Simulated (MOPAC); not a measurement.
**PM3 run of CH8OSi2 (SMILES C[SiH2][SiH2]O)**

What is the vertical ionisation energy of CH8OSi2 at PM3? 

The results are computed with MOPAC 23.2.5.

3 further runs of the same task are left out: 3 set aside as unsound or not needed.

## 1. Starting point

CH8OSi2: 12 atoms, total charge 0, spin state singlet. As SMILES, `C[SiH2][SiH2]O`. The shape was relaxed beforehand at PM3. This is one conformer, not always the lowest.

Bond lengths: C1–Si2 1.860 Å, Si2–Si3 2.436 Å, Si3–O4 1.696 Å, C1–H5 1.095 Å, C1–H6 1.096 Å, C1–H7 1.095 Å, Si2–H8 1.492 Å, Si2–H9 1.493 Å, Si3–H10 1.501 Å, Si3–H11 1.499 Å, O4–H12 0.945 Å. Some angles: C1–Si2–Si3 111.5°, Si2–Si3–O4 114.7°, C1–Si2–H8 110.1°, C1–Si2–H9 110.1°, Si3–Si2–H8 109.5°, Si3–Si2–H9 107.9°, Si2–C1–H5 111.9°, Si2–C1–H6 111.5°, Si2–C1–H7 111.9°, Si2–Si3–H10 105.7°.

## 2. Vibrational wavenumbers at PM3

mol.mop reads:

```
PM3 THERMO(298,398,100) FORCE AUX(PRECISION=9) THREADS=1
CH8OSi2 charge 0

C     -1.282550 +1     1.598974 +1    -0.127685 +1
Si    -0.500698 +1     0.176729 +1     0.779993 +1
Si     0.899913 +1    -1.160963 +1    -0.696961 +1
O      2.040081 +1    -2.134324 +1     0.095849 +1
H     -0.533603 +1     2.247357 +1    -0.594458 +1
H     -1.877072 +1     2.226521 +1     0.545426 +1
H     -1.952954 +1     1.256174 +1    -0.922768 +1
H     -1.556245 +1    -0.688612 +1     1.383476 +1
H      0.357534 +1     0.685686 +1     1.890681 +1
H      1.536280 +1    -0.187322 +1    -1.645904 +1
H      0.009286 +1    -2.078520 +1    -1.479741 +1
H      2.692942 +1    -1.677682 +1     0.603341 +1
```

Run with:

```bash
$ mopac mol.mop
```

mol.out:

```text
MOPAC v23.2.5
PM3 CALCULATION RESULTS
[...]
           Empirical Formula: C H8 O Si2  =    12 atoms
      MOLECULAR POINT GROUP   :   C1
[...]
 DIPOLE           X         Y         Z       TOTAL
 POINT-CHG.    -0.945     0.212     0.254     1.001
 HYBRID        -0.173    -0.434     0.679     0.824
 SUM           -1.118    -0.222     0.933     1.473
          GRADIENT NORM =   0.00661
[...]
          ZERO POINT ENERGY      51.001 KCAL/MOL
[...]
 FREQUENCY            11.29         C  1 -- Si 2         +21.1% (999.0%)      0.0%
[...]
 FREQUENCY            99.96         C  1 -- H  7         +33.1% (599.8%)      1.2%
[...]
 FREQUENCY          3117.75         C  1 -- H  6         +67.2% ( 84.4%)     99.1%
[...]
 FREQUENCY          3122.03         C  1 -- H  7         +49.7% ( 72.6%)     97.3%
[...]
 FREQUENCY          3227.50         C  1 -- H  7         +34.8% ( 56.6%)     97.5%
[...]
 FREQUENCY          3924.29         O  4 -- H 12         +99.6% (100.0%)     99.9%
[...]
   TEMP. (K)   PARTITION FUNCTION   H.O.F.    ENTHALPY  HEAT CAPACITY ENTROPY
                                   KCAL/MOL   CAL/MOLE    CAL/K/MOL  CAL/K/MOL
 298.00  VIB.     0.6755D+03                  3419.3256    22.0432    24.4218
         ROT.     0.1546D+06                   888.2803     2.9808    26.7249
         INT.     0.1044D+09                  4307.6059    25.0240    51.1468
         TRA.     0.8565D+27                  1480.4672     4.9680    39.4751
         TOT.                      -74.835    5788.0731    29.9920    90.6219
 298.00  VIB.     0.6755D+03                  3419.3256    22.0432    24.4218
         ROT.     0.1546D+06                   888.2803     2.9808    26.7249
[...]
           FORCE CONSTANT IN CARTESIAN COORDINATES (Millidynes/A)
    ATOM   CHEMICAL       X               Y               Z
   NUMBER   SYMBOL  FORCE CONSTANT  FORCE CONSTANT  FORCE CONSTANT
      1       C        4.919429        7.578978        7.669911
      2      Si        3.573865        2.971690        3.408622
      3      Si        6.064537        2.706334        3.845055
      4       O        5.209960        0.961754        8.389914
      5       H        1.249336        1.883759        3.690441
      6       H        1.218000        4.911499        0.667072
      7       H        1.247971        1.558133        4.022777
      8       H        0.486586        0.649011        1.433636
      9       H        0.486612        0.600814        1.482502
     10       H        1.046465        0.739229        0.851849
[...]
 * JOB ENDED NORMALLY *
[...]
```

It took 0.14 s on 1 thread of Intel Xeon Platinum 8375C at 2.90GHz (Ice Lake), shared host.

## 3. The doublet cation: the energy at PM3

Edit mol.mop of step 2 so:

```diff
@@ -1,3 +1,3 @@
-PM3 THERMO(298,398,100) FORCE AUX(PRECISION=9) THREADS=1
-CH8OSi2 charge 0
+PM3 DOUBLET 1SCF DISP CHARGE=1 AUX(PRECISION=6) THREADS=1
+
```

Run with:

```bash
$ mopac mol.mop
```

mol.out, cut to the lines that bear on the results:

```text
MOPAC v23.2.5
PM3 CALCULATION RESULTS
[...]
           Empirical Formula: C H8 O Si2  =    12 atoms
      MOLECULAR POINT GROUP   :   C1
[...]
     SCF FIELD WAS ACHIEVED
[...]
                              SUM =        126.70502 KCAL/MOL = FINAL HEAT OF FORMATION
          TOTAL ENERGY            =       -672.70921 EV
          ELECTRONIC ENERGY       =      -1999.55384 EV
          CORE-CORE REPULSION     =       1326.84463 EV
          COSMO AREA              =        141.10 SQUARE ANGSTROMS
          COSMO VOLUME            =        136.02 CUBIC ANGSTROMS
          IONIZATION POTENTIAL    =         14.001775 EV
          ALPHA SOMO LUMO (EV)    =        -14.002 -6.334
          BETA  SOMO LUMO (EV)    =        -14.797 -8.604
          NO. OF ALPHA ELECTRONS  =         13
          NO. OF BETA  ELECTRONS  =         12
          MOLECULAR WEIGHT        =         92.2446         POINT GROUP:  C1
[...]
                             CARTESIAN COORDINATES
   1    C       -1.282550000     1.598974000    -0.127685000
[...]
              NET ATOMIC CHARGES AND DIPOLE CONTRIBUTIONS
  ATOM NO.   TYPE          CHARGE      No. of ELECS.   s-Pop       p-Pop
    1          C          -0.327689        4.3277     1.16137     3.16632
    2         Si           0.728385        3.2716     0.99771     2.27391
    3         Si           0.940861        3.0591     0.95739     2.10174
    4          O          -0.372148        6.3721     1.75676     4.61539
    5          H           0.075145        0.9249     0.92485
    6          H           0.111430        0.8886     0.88857
    7          H           0.077487        0.9225     0.92251
    8          H          -0.114242        1.1142     1.11424
    9          H          -0.126229        1.1262     1.12623
   10          H          -0.115130        1.1151     1.11513
   11          H          -0.111017        1.1110     1.11102
   12          H           0.233147        0.7669     0.76685
 DIPOLE           X         Y         Z       TOTAL
 POINT-CHG.     0.150     0.560    -0.298     0.651
 HYBRID         0.635     0.285     0.199     0.724
 SUM            0.785     0.844    -0.099     1.157
[...]
                    (S**2)  =    0.760615
[...]
 * JOB ENDED NORMALLY *
[...]
```

It took 0.04 s on 1 thread of Intel Xeon Platinum 8375C at 2.90GHz (Ice Lake), shared host.

## 4. Outcome

Level: PM3.

| quantity | value |
| --- | --- |
| run 2, PM3: heat of formation | -74.8 kcal/mol |
| run 2, PM3: lowest harmonic wavenumber | 11 cm⁻¹ |
| run 2, PM3: highest harmonic wavenumber | 3924 cm⁻¹ |
| run 2, PM3: zero-point energy | 213.4 kJ/mol |
| doublet cation: total energy | -24.72161 Eh |
| doublet cation: HOMO energy (over α and β) | -14.00 eV |
| doublet cation: LUMO energy (over α and β) | -8.60 eV |
| doublet cation: heat of formation | 126.7 kcal/mol |
| doublet cation: ⟨S²⟩ | 0.761 |
| vertical ionisation energy (to the doublet cation) | 8.740 eV |

In words: The vertical ionisation energy comes to 8.74 eV (843 kJ/mol). All 30 modes (run 2, PM3) are real, though the softest (11 cm⁻¹) is within numerical noise.
